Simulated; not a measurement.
**CH6BNO: molecular dynamics**

The plan is to follow the molecule's vibrations and see whether its bonds hold. The start is relaxed first. Runs: 166 steps of 0.5 fs under a Langevin thermostat at 700 K; 166 steps of 0.5 fs at constant energy, with velocities drawn for 500 K; 166 steps of 1 fs under a Nosé-Hoover thermostat at 300 K. SMILES of the start: CB(N)O.

Program: an electronic-structure code. Level of theory: RKS PBE0-D4/STO-3G. These are calculated values, not measurements.

### Step 1. Starting point

Bond lengths: B1–N2 1.550 Å, N2–H3 1.060 Å, N2–H4 1.060 Å, B1–C5 1.600 Å, C5–H6 1.110 Å, C5–H7 1.110 Å, C5–H8 1.110 Å, B1–O9 1.410 Å, O9–H10 1.010 Å. Angles: B1–N2–H3 120.0°, B1–N2–H4 120.0°, H3–N2–H4 120.0°, N2–B1–C5 120.0°, N2–B1–O9 120.0°, C5–B1–O9 120.0°, B1–C5–H6 109.5°, B1–C5–H7 109.5°, B1–C5–H8 109.5°, H6–C5–H7 109.4°, H6–C5–H8 109.4°, H7–C5–H8 109.4°, B1–O9–H10 109.5°.

Coordinates:

```xyz
10

B     0.0000    0.0000    0.0000
N     0.0000    0.0000    1.5500
H    -0.8770   -0.2713    2.0800
H     0.8770    0.2713    2.0800
C     1.3856    0.0000   -0.8000
H     1.7152   -1.0462   -0.9702
H     1.2491    0.5080   -1.7774
H     2.1552    0.5381   -0.2082
O    -1.2211    0.0000   -0.7050
H    -1.7308   -0.8467   -0.4965
```

### Step 2. Preparing the start

The input, input.yaml:

```yaml
crystal:
  periodic: [false, false, false]
  atoms:
    - { symbol: B, position_ang: [0.0, 0.0, 0.0] }
    - { symbol: "N", position_ang: [0.0, 0.0, 1.55] }
    - { symbol: H, position_ang: [-0.877, -0.2713, 2.08] }
    - { symbol: H, position_ang: [0.877, 0.2713, 2.08] }
    - { symbol: C, position_ang: [1.3856, 0.0, -0.8] }
    - { symbol: H, position_ang: [1.7152, -1.0462, -0.9702] }
    - { symbol: H, position_ang: [1.2491, 0.508, -1.7774] }
    - { symbol: H, position_ang: [2.1552, 0.5381, -0.2082] }
    - { symbol: O, position_ang: [-1.2211, 0.0, -0.705] }
    - { symbol: H, position_ang: [-1.7308, -0.8467, -0.4965] }
basis:
  gaussian: { orbitals: STO-3G }
hamiltonian:
  xc: pbe0
  dispersion: d4
relax:
  f_tol: 0.02
  max_steps: 40
output:
  orbitals: {}
```

Run with:

```sh
$ dft run input.yaml --threads 1 --pin off --max-ram 2048MiB --backend cpu --events-out ev --progress --plain --runs-dir out
```

The log of the run, shortened:

```text
Warning: RAYON_NUM_THREADS=1 ignored (pool sized by the plan → 1); use --threads N
[...]
Functional definition: PBE0
[...]
389 factors; integrals over basis functions are off by at most 1.7e-5 eV
[...]
mean field -5274.49612863 eV, -193.8341575453 hartree, gradient 2.1e-5 eV, S^2 0.000000; 0 other end points of the search recorded, 0 dependent functions left out
[...]
reference -5274.49614654 eV, -193.8341582034 hartree; 16, 16 occupied and 10, 10 virtual orbitals, 389 factors
relax step   1: F+E_penalty+E_count = -5274.60938809 eV  Δ(F+E_penalty+E_count) = +0.000e0 eV  max|allowed force component| = 4.475e0 eV/Å  Δτ_max = 0.0000 Å  (21 SCF iters, accepted)
[...]
relax step   4: F+E_penalty+E_count = -5275.68519566 eV  Δ(F+E_penalty+E_count) = -2.013e-1 eV  max|allowed force component| = 6.554e-1 eV/Å  Δτ_max = 0.1999 Å  (30 SCF iters, accepted)
[...]
relax step   7: F+E_penalty+E_count = -5275.70242449 eV  Δ(F+E_penalty+E_count) = -2.292e-3 eV  max|allowed force component| = 5.896e-2 eV/Å  Δτ_max = 0.0201 Å  (25 SCF iters, accepted)
[...]
relax step  10: F+E_penalty+E_count = -5275.70275945 eV  Δ(F+E_penalty+E_count) = -1.288e-4 eV  max|allowed force component| = 1.023e-2 eV/Å  Δτ_max = 0.0243 Å  (25 SCF iters, accepted)
[...]
relax step  13: F+E_penalty+E_count = -5275.70305007 eV  Δ(F+E_penalty+E_count) = -1.009e-4 eV  max|allowed force component| = 1.570e-2 eV/Å  Δτ_max = 0.0163 Å  (25 SCF iters, accepted)
[...]
relax step  14: F+E_penalty+E_count = -5275.70217237 eV  Δ(F+E_penalty+E_count) = +8.777e-4 eV  max|allowed force component| = 1.547e-1 eV/Å  Δτ_max = 0.0974 Å  (24 SCF iters, rejected (line search))
[...]
relax step  15: F+E_penalty+E_count = -5275.70319977 eV  Δ(F+E_penalty+E_count) = -1.497e-4 eV  max|allowed force component| = 3.156e-2 eV/Å  Δτ_max = 0.0478 Å  (23 SCF iters, accepted)
[...]
389 factors; integrals over basis functions are off by at most 2.8e-5 eV
```

### Step 3. The output, continued: start relaxed

Output, continued, shortened:

```text
mean field -5275.58810306 eV, -193.8742868654 hartree, gradient 1.7e-5 eV, S^2 0.000000; 0 other end points of the search recorded, 0 dependent functions left out
[...]
reference -5275.58812062 eV, -193.8742875106 hartree; 16, 16 occupied and 10, 10 virtual orbitals, 389 factors
relax step  16: F+E_penalty+E_count = -5275.70317797 eV  Δ(F+E_penalty+E_count) = +2.179e-5 eV  max|allowed force component| = 6.470e-2 eV/Å  Δτ_max = 0.0341 Å  (25 SCF iters, rejected (line search))
[...]
relax step  19: F+E_penalty+E_count = -5275.70340637 eV  Δ(F+E_penalty+E_count) = -6.147e-5 eV  max|allowed force component| = 3.106e-2 eV/Å  Δτ_max = 0.0123 Å  (26 SCF iters, accepted)
[...]
relax step  22: F+E_penalty+E_count = -5275.70359200 eV  Δ(F+E_penalty+E_count) = -5.944e-5 eV  max|allowed force component| = 3.379e-2 eV/Å  Δτ_max = 0.0193 Å  (24 SCF iters, accepted)
[...]
Atom 0 at     0.014642    -0.117416    -0.009809 Å, force    -0.004792     0.001723     0.001047 eV/Å
Atom 1 at    -0.019867    -0.130601     1.399152 Å, force     0.004038     0.000073    -0.004274 eV/Å
Atom 2 at    -0.872495    -0.246716     1.972582 Å, force     0.000739     0.000394    -0.001796 eV/Å
Atom 3 at     0.828080    -0.028989     1.978278 Å, force    -0.003781    -0.000735    -0.002590 eV/Å
Atom 4 at     1.395803     0.045508    -0.771634 Å, force     0.013949     0.000096    -0.011032 eV/Å
Atom 5 at     1.965255    -0.893599    -0.761238 Å, force    -0.007344     0.015371     0.000458 eV/Å
Atom 6 at     1.245803     0.322462    -1.821192 Å, force     0.003520    -0.005379     0.019901 eV/Å
Atom 7 at     2.031154     0.810444    -0.308815 Å, force    -0.010111    -0.012210    -0.007249 eV/Å
Atom 8 at    -1.122479    -0.251570    -0.774605 Å, force     0.004339     0.003265     0.004332 eV/Å
Atom 9 at    -1.912698    -0.356323    -0.150019 Å, force    -0.000558    -0.002599     0.001202 eV/Å
Dipole moment:    -0.182677    -0.033650     0.500844 e Å
```

Wall time 51 s (1 thread of Arm Neoverse V1, shared host); peak memory 0.14 GiB.

Relaxation path:

| step | energy from step 1 (eV) | largest force component (eV/Å) |
| --- | --- | --- |
| 1 | 0.0000 | 4.4747 |
| 2 | -0.6986 | 1.8542 |
| 3 | -0.8745 | 2.1604 |
| 4 | -1.0758 | 0.6554 |
| 5 | -1.0832 | 0.5089 |
| 6 | -1.0907 | 0.2270 |
| 7 | -1.0930 | 0.0590 |
| 8 | -1.0932 | 0.0219 |
| 9 | -1.0932 | 0.0229 |
| 10 | -1.0934 | 0.0102 |
| 11 | -1.0934 | 0.0658 |
| 12 | -1.0936 | 0.0269 |
| 13 | -1.0937 | 0.0157 |
| 14x | -1.0928 | 0.1547 |
| 15 | -1.0938 | 0.0316 |
| 16x | -1.0938 | 0.0647 |
| 17 | -1.0939 | 0.0265 |
| 18 | -1.0940 | 0.0307 |
| 19 | -1.0940 | 0.0311 |
| 20 | -1.0941 | 0.0316 |
| 21 | -1.0941 | 0.0341 |
| 22 | -1.0942 | 0.0338 |
| 23 | -1.0943 | 0.0331 |
| 24x | -1.0942 | 0.0550 |
| 25 | -1.0943 | 0.0233 |
| 26 | -1.0944 | 0.0384 |
| 27 | -1.0944 | 0.0199 |

Step 1 is the start. 3 steps were tried and not accepted (14, 16, 24; marked x where the table lists them).

After: Bond lengths: B1–N2 1.409 Å, N2–H3 1.034 Å, N2–H4 1.032 Å, B1–C5 1.586 Å, C5–H6 1.098 Å, C5–H7 1.096 Å, C5–H8 1.097 Å, B1–O9 1.377 Å, O9–H10 1.013 Å. Angles: B1–N2–H3 125.1°, B1–N2–H4 122.7°, H3–N2–H4 112.2°, N2–B1–C5 120.2°, N2–B1–O9 122.3°, C5–B1–O9 117.5°, B1–C5–H6 111.1°, B1–C5–H7 111.5°, B1–C5–H8 111.9°, H6–C5–H7 107.2°, H6–C5–H8 107.0°, H7–C5–H8 107.9°, B1–O9–H10 108.2°.

### Step 4. Run 1

166 steps of 0.5 fs under a Langevin thermostat at 700 K, from the relaxed start.

The input, input.yaml:

```yaml
crystal:
  periodic: [false, false, false]
  atoms:
    - { symbol: B, position_ang: [0.014642, -0.117416, -0.009809] }
    - { symbol: "N", position_ang: [-0.019867, -0.130601, 1.399152] }
    - { symbol: H, position_ang: [-0.872495, -0.246716, 1.972582] }
    - { symbol: H, position_ang: [0.82808, -0.028989, 1.978278] }
    - { symbol: C, position_ang: [1.395803, 0.045508, -0.771634] }
    - { symbol: H, position_ang: [1.965255, -0.893599, -0.761238] }
    - { symbol: H, position_ang: [1.245803, 0.322462, -1.821192] }
    - { symbol: H, position_ang: [2.031154, 0.810444, -0.308815] }
    - { symbol: O, position_ang: [-1.122479, -0.25157, -0.774605] }
    - { symbol: H, position_ang: [-1.912698, -0.356323, -0.150019] }
basis:
  gaussian: { orbitals: STO-3G }
hamiltonian:
  xc: pbe0
  dispersion: d4
md:
  timestep: 0.5
  n_steps: 166
  ensemble: nvt_langevin
  temperature: 700.0
  initial_velocities: maxwell_boltzmann
  seed: 113498
  friction: 0.01
```

Run with:

```sh
$ dft run input.yaml --threads 1 --pin off --max-ram 2048MiB --backend cpu --events-out ev --progress --plain --runs-dir out
```

The log of the run, shortened:

```text
Warning: RAYON_NUM_THREADS=1 ignored (pool sized by the plan → 1); use --threads N
[...]
[... 1 set-up line as earlier in the session ...]
[...]
392 factors; integrals over basis functions are off by at most 3.3e-5 eV
[...]
mean field -5275.58872107 eV, -193.8743095769 hartree, gradient 1.2e-5 eV, S^2 0.000000; 0 other end points of the search recorded, 0 dependent functions left out
[...]
reference -5275.58873855 eV, -193.8743102193 hartree; 16, 16 occupied and 10, 10 virtual orbitals, 392 factors
md step     0: t =     0.00 fs  T =   630.0 K  F+E_penalty+E_count = -5275.70382026 eV  E_kin = 0.814338 eV  (21 SCF iters)
[...]
md step    20: t =    10.00 fs  T =   411.1 K  F+E_penalty+E_count = -5275.42689498 eV  E_kin = 0.531342 eV  (26 SCF iters, 3 dispersion substeps)
[...]
md step    40: t =    20.00 fs  T =   483.6 K  F+E_penalty+E_count = -5275.33721442 eV  E_kin = 0.625122 eV  (26 SCF iters, 3 dispersion substeps)
[...]
md step    60: t =    30.00 fs  T =   387.7 K  F+E_penalty+E_count = -5275.28344730 eV  E_kin = 0.501157 eV  (26 SCF iters, 3 dispersion substeps)
[...]
md step    80: t =    40.00 fs  T =   316.4 K  F+E_penalty+E_count = -5275.30337232 eV  E_kin = 0.409039 eV  (26 SCF iters, 3 dispersion substeps)
md step    81: t =    40.50 fs  T =   319.1 K  F+E_penalty+E_count = -5275.31419910 eV  E_kin = 0.412528 eV  (26 SCF iters, 3 dispersion substeps)
md step    82: t =    41.00 fs  T =   378.6 K  F+E_penalty+E_count = -5275.35323404 eV  E_kin = 0.489369 eV  (26 SCF iters, 3 dispersion substeps)
```

### Step 5. More of the same log: dynamics from the start

The log, continued, shortened:

```text
md step    83: t =    41.50 fs  T =   428.9 K  F+E_penalty+E_count = -5275.40300306 eV  E_kin = 0.554449 eV  (25 SCF iters, 3 dispersion substeps)
[...]
md step   104: t =    52.00 fs  T =   373.2 K  F+E_penalty+E_count = -5275.35684822 eV  E_kin = 0.482424 eV  (26 SCF iters, 3 dispersion substeps)
[...]
md step   125: t =    62.50 fs  T =   314.9 K  F+E_penalty+E_count = -5275.25152747 eV  E_kin = 0.407034 eV  (26 SCF iters, 3 dispersion substeps)
[...]
md step   146: t =    73.00 fs  T =   282.8 K  F+E_penalty+E_count = -5275.32988522 eV  E_kin = 0.365537 eV  (26 SCF iters, 3 dispersion substeps)
[...]
md step   165: t =    82.50 fs  T =   252.0 K  F+E_penalty+E_count = -5275.21519294 eV  E_kin = 0.325695 eV  (26 SCF iters, 3 dispersion substeps)
[...]
Atom 0 at     0.279852    -0.018586     0.064370 Å, force    -3.026668    -1.963751     1.116128 eV/Å
Atom 1 at     0.242350    -0.509521     1.425804 Å, force     0.483146    -0.291290    -0.237800 eV/Å
Atom 2 at    -0.454106    -1.166467     1.848356 Å, force    -0.264595     0.667519    -0.520404 eV/Å
Atom 3 at     1.162558    -0.784766     1.816482 Å, force     0.086645     0.231639     0.096194 eV/Å
Atom 4 at     1.685607     0.289435    -0.513632 Å, force    -0.018311     1.035275    -0.173857 eV/Å
Atom 5 at     2.387127     0.168160     0.320527 Å, force     0.242768     0.941633    -0.132962 eV/Å
Atom 6 at     2.070826    -0.395616    -1.259876 Å, force    -0.334460    -0.294988    -0.717831 eV/Å
Atom 7 at     1.621706     1.316447    -0.951397 Å, force     0.946025    -0.705380     0.442725 eV/Å
Atom 8 at    -0.918504     0.049928    -0.667846 Å, force     1.355644     0.779472    -0.216168 eV/Å
Atom 9 at    -1.745002     0.065539    -0.081837 Å, force     0.529807    -0.400127     0.343975 eV/Å
Dipole moment:    -0.121736    -0.214204     0.334828 e Å
```

Wall time 3.9 min (1 thread of Arm Neoverse V1, shared host); peak memory 0.083 GiB.

### Step 6. The trajectory

The trajectory, every 9 steps (energies from step 0):

| time (fs) | T (K) | potential energy change (meV/atom) |
| --- | --- | --- |
| 0.0 | 630 | 0.0 |
| 4.5 | 331 | 33.4 |
| 9.0 | 416 | 25.4 |
| 13.5 | 350 | 34.6 |
| 18.0 | 427 | 37.9 |
| 22.5 | 487 | 32.9 |
| 27.0 | 410 | 46.6 |
| 31.5 | 401 | 40.8 |
| 36.0 | 368 | 37.5 |
| 40.5 | 319 | 39.0 |
| 45.0 | 333 | 31.7 |
| 49.5 | 362 | 38.1 |
| 54.0 | 460 | 25.8 |
| 58.5 | 467 | 28.1 |
| 63.0 | 332 | 43.8 |
| 67.5 | 443 | 25.1 |
| 72.0 | 311 | 34.8 |
| 76.5 | 302 | 36.7 |
| 81.0 | 320 | 45.6 |
| 83.0 | 278 | 48.3 |

time (fs), T (K) and a bar:
```
      0.0        630 ##############################
      3.5        308 #####
      7.0        247 
     11.0        377 ##########
     14.5        348 ########
     18.0        427 ##############
     21.5        488 ###################
     25.5        414 #############
     29.0        398 ############
     32.5        457 ################
     36.0        368 #########
     39.5        348 ########
     43.5        410 #############
     47.0        364 #########
     50.5        353 ########
     54.0        460 #################
     57.5        520 #####################
     61.5        359 #########
     65.0        379 ##########
     68.5        526 ######################
     72.0        311 #####
     76.0        287 ###
     79.5        367 #########
     83.0        278 ##
```

### Step 7. Snapshots as a file

Positions (Å) and forces (eV/Å):

```xyz
10
time_fs=10.5 T=386 dE=0.3249
B     0.021   -0.036    0.008    0.507   -0.397    0.517
N     0.021   -0.208    1.409    2.166    0.697    1.186
H    -0.836   -0.276    1.944   -1.172   -0.145    0.734
H     0.854   -0.034    2.091   -1.731   -0.369   -1.966
C     1.361    0.064   -0.741    0.243   -1.224   -0.721
H     1.828   -0.921   -0.614    0.285    0.027   -0.180
H     1.242    0.225   -1.810   -0.016    0.164   -0.234
H     2.031    0.775   -0.341    1.149    1.256    0.554
O    -1.063   -0.201   -0.800   -2.129   -0.362    1.240
H    -1.848   -0.426   -0.150    0.697    0.353   -1.131
10
time_fs=21.0 T=509 dE=0.3618
B     0.068   -0.064    0.029   -1.016   -0.582    0.649
N     0.012   -0.288    1.435    1.927    1.012   -0.322
H    -0.862   -0.366    1.989    0.296    0.252    0.182
H     0.877    0.086    1.940   -1.678   -0.897   -0.004
C     1.446    0.073   -0.735   -1.632   -1.971   -2.193
H     1.989   -0.879   -0.618    0.190    0.355    0.124
H     1.237    0.156   -1.841    0.239    0.024    1.205
H     2.060    0.878   -0.474    1.418    1.689    0.831
O    -1.027   -0.125   -0.782   -0.978   -0.190   -0.784
H    -1.934   -0.360   -0.359    1.234    0.309    0.312
10
time_fs=31.0 T=376 dE=0.4208
B     0.096   -0.128    0.065    1.467    0.877   -1.645
N     0.044   -0.332    1.455   -1.561    0.293    2.026
H    -0.835   -0.350    2.093    1.460   -0.032   -1.631
H     0.855   -0.089    2.065   -0.018   -0.276   -0.455
C     1.524    0.092   -0.716   -2.178   -2.377   -1.694
H     2.257   -0.705   -0.548   -0.203   -0.310    0.164
H     1.238    0.027   -1.817    0.697    0.217    1.426
H     2.079    0.981   -0.585    0.397    1.910    0.539
O    -0.999   -0.070   -0.811    0.029   -0.212    2.166
H    -1.777   -0.107   -0.138   -0.090   -0.090   -0.895
10
time_fs=41.5 T=429 dE=0.3008
B     0.177   -0.113    0.028   -1.980   -0.544    1.743
N     0.079   -0.366    1.474   -2.271    0.524   -3.479
H    -0.848   -0.338    1.975    1.051   -0.080   -0.261
H     0.882   -0.364    2.065    1.450    0.002    1.353
C     1.536    0.111   -0.709   -0.405   -1.191   -0.897
H     2.287   -0.552   -0.271    0.481    0.370   -0.148
H     1.475   -0.070   -1.820    0.051    0.235    1.316
H     1.749    1.152   -0.532    0.953    0.760   -0.062
O    -0.947   -0.012   -0.777    0.655    0.114   -0.070
H    -1.813   -0.020   -0.265    0.015   -0.191    0.506
10
time_fs=52.0 T=373 dE=0.3470
B     0.175   -0.115    0.067    1.994    0.184   -2.568
N     0.146   -0.393    1.394    0.651   -0.432    1.599
H    -0.706   -0.391    1.916   -1.748   -0.152    1.133
H     0.951   -0.457    2.023    0.495   -0.033   -0.054
C     1.550    0.146   -0.670    0.795    1.594    0.019
H     2.445   -0.205   -0.189    0.470   -0.983    0.752
H     1.685   -0.092   -1.729   -0.697   -0.246   -0.064
H     1.722    1.234   -0.601   -0.269    0.096   -0.325
O    -0.897    0.051   -0.734   -0.929   -0.072   -0.835
H    -1.713   -0.230   -0.231   -0.763    0.045    0.342
10
time_fs=62.0 T=317 dE=0.4484
B     0.272   -0.117   -0.009   -3.599    0.566    2.874
N     0.198   -0.434    1.399    1.644    0.097   -1.165
H    -0.625   -0.744    1.926   -0.453   -0.144    0.249
H     1.087   -0.488    1.961   -0.973   -0.076   -0.398
C     1.631    0.247   -0.591   -0.711    1.048   -1.946
H     2.428   -0.203   -0.044    1.186    0.246    0.646
H     1.577   -0.251   -1.543    0.711   -0.287   -1.196
H     1.709    1.339   -0.837    0.458   -1.020    0.685
O    -0.936    0.076   -0.721    2.104   -0.287   -0.312
H    -1.688   -0.278   -0.165   -0.368   -0.142    0.563
10
time_fs=72.5 T=274 dE=0.3661
B     0.190   -0.061    0.064    3.030    0.641   -1.209
N     0.244   -0.481    1.402   -0.996   -0.739    0.432
H    -0.524   -1.068    1.824    0.848    0.702    0.134
H     1.164   -0.527    1.890   -0.638   -0.296   -0.099
C     1.680    0.272   -0.582   -0.659    2.312    1.285
H     2.461    0.123    0.161    0.126   -0.797    0.380
H     1.955   -0.281   -1.456   -0.019   -0.798   -0.917
H     1.899    1.349   -0.824   -1.039   -0.801   -0.172
O    -0.921    0.073   -0.720    0.073   -0.152    0.114
H    -1.682   -0.218   -0.133   -0.726   -0.071    0.053
10
time_fs=83.0 T=278 dE=0.4832
B     0.280   -0.019    0.064   -3.027   -1.964    1.116
N     0.242   -0.509    1.426    0.483   -0.291   -0.238
H    -0.454   -1.167    1.848   -0.265    0.667   -0.520
H     1.163   -0.785    1.817    0.087    0.232    0.096
C     1.686    0.289   -0.514   -0.018    1.035   -0.174
H     2.387    0.168    0.321    0.243    0.942   -0.133
H     2.071   -0.396   -1.260   -0.335   -0.295   -0.718
H     1.622    1.316   -0.951    0.946   -0.705    0.443
O    -0.918    0.050   -0.668    1.356    0.779   -0.216
H    -1.745    0.066   -0.082    0.530   -0.400    0.344
```

On run 1: Against a set 700 K the second half averages 382 K with a spread of 74 K; 33 meV/atom has gone into potential energy, and a thermostat that acts over some 100 fs has not made it up in 83 fs. The bonding pattern survives the run.

### Step 8. Run 2

166 steps of 0.5 fs at constant energy, with velocities drawn for 500 K, from the relaxed start.

input.yaml: that of step 4 with these lines changed.

```diff
@@ -21,6 +21,5 @@
   n_steps: 166
-  ensemble: nvt_langevin
-  temperature: 700.0
+  ensemble: nve
+  temperature: 500.0
   initial_velocities: maxwell_boltzmann
-  seed: 113498
-  friction: 0.01
+  seed: 28206
```

Run with:

```sh
$ dft run input.yaml --threads 1 --pin off --max-ram 2048MiB --backend cpu --events-out ev --progress --plain --runs-dir out
```

The log of the run, shortened:

```text
Warning: RAYON_NUM_THREADS=1 ignored (pool sized by the plan → 1); use --threads N
[...]
[... 1 set-up line as earlier in the session ...]
[...]
392 factors; integrals over basis functions are off by at most 3.3e-5 eV
[...]
mean field -5275.58872107 eV, -193.8743095769 hartree, gradient 1.2e-5 eV, S^2 0.000000; 0 other end points of the search recorded, 0 dependent functions left out
[...]
reference -5275.58873855 eV, -193.8743102193 hartree; 16, 16 occupied and 10, 10 virtual orbitals, 392 factors
md step     0: t =     0.00 fs  T =   500.0 K  F+E_penalty+E_count = -5275.70382026 eV  E_kin = 0.517040 eV  conserved = -5275.18678027 eV  (21 SCF iters)
[...]
md step    20: t =    10.00 fs  T =   271.0 K  F+E_penalty+E_count = -5275.46571949 eV  E_kin = 0.280228 eV  conserved = -5275.18549165 eV  (26 SCF iters, 3 dispersion substeps)
[...]
md step    40: t =    20.00 fs  T =   222.5 K  F+E_penalty+E_count = -5275.41492020 eV  E_kin = 0.230050 eV  conserved = -5275.18487068 eV  (26 SCF iters, 3 dispersion substeps)
[...]
md step    60: t =    30.00 fs  T =   315.8 K  F+E_penalty+E_count = -5275.51186659 eV  E_kin = 0.326592 eV  conserved = -5275.18527469 eV  (26 SCF iters, 3 dispersion substeps)
[...]
md step    80: t =    40.00 fs  T =   276.8 K  F+E_penalty+E_count = -5275.47038740 eV  E_kin = 0.286186 eV  conserved = -5275.18420185 eV  (26 SCF iters, 3 dispersion substeps)
md step    81: t =    40.50 fs  T =   269.9 K  F+E_penalty+E_count = -5275.46302298 eV  E_kin = 0.279077 eV  conserved = -5275.18394570 eV  (26 SCF iters, 3 dispersion substeps)
```

### Step 9. The log goes on: dynamics from the start

The log, continued, shortened:

```text
md step    82: t =    41.00 fs  T =   278.1 K  F+E_penalty+E_count = -5275.47162939 eV  E_kin = 0.287553 eV  conserved = -5275.18407649 eV  (26 SCF iters, 3 dispersion substeps)
[...]
md step   103: t =    51.50 fs  T =   213.6 K  F+E_penalty+E_count = -5275.40631971 eV  E_kin = 0.220865 eV  conserved = -5275.18545519 eV  (26 SCF iters, 3 dispersion substeps)
[...]
md step   124: t =    62.00 fs  T =   282.7 K  F+E_penalty+E_count = -5275.47752301 eV  E_kin = 0.292327 eV  conserved = -5275.18519558 eV  (26 SCF iters, 3 dispersion substeps)
[...]
md step   145: t =    72.50 fs  T =   359.3 K  F+E_penalty+E_count = -5275.55689683 eV  E_kin = 0.371596 eV  conserved = -5275.18530059 eV  (26 SCF iters, 3 dispersion substeps)
[...]
Atom 0 at     0.016423    -0.086406     0.012020 Å, force    -0.471628    -0.624788    -0.245034 eV/Å
Atom 1 at    -0.004914    -0.197195     1.437008 Å, force    -1.485059    -0.819891     0.330433 eV/Å
Atom 2 at    -0.808582    -0.635227     1.976276 Å, force     0.516336     0.773339    -0.832183 eV/Å
Atom 3 at     0.822407    -0.279271     2.050449 Å, force     0.472297     0.171594    -0.469222 eV/Å
Atom 4 at     1.383935     0.028130    -0.776122 Å, force     0.020771     1.825348     0.771799 eV/Å
Atom 5 at     2.277426    -0.042455    -0.128265 Å, force    -0.352649     0.165950    -0.372910 eV/Å
Atom 6 at     1.432413    -0.726896    -1.521513 Å, force     0.168002    -1.332825    -0.927188 eV/Å
Atom 7 at     1.401811     0.974618    -1.356438 Å, force     0.290379    -0.270012     0.493258 eV/Å
Atom 8 at    -1.123617    -0.160278    -0.813093 Å, force     1.288934     0.100286     1.015585 eV/Å
Atom 9 at    -1.907771    -0.332587    -0.206699 Å, force    -0.447383     0.010999     0.235462 eV/Å
Dipole moment:    -0.169668    -0.175903     0.465131 e Å
```

Run time: 3.9 min. Hardware: 1 thread of Arm Neoverse V1, shared host; peak memory 0.084 GiB.

(Part 1 of 2 ends here.)
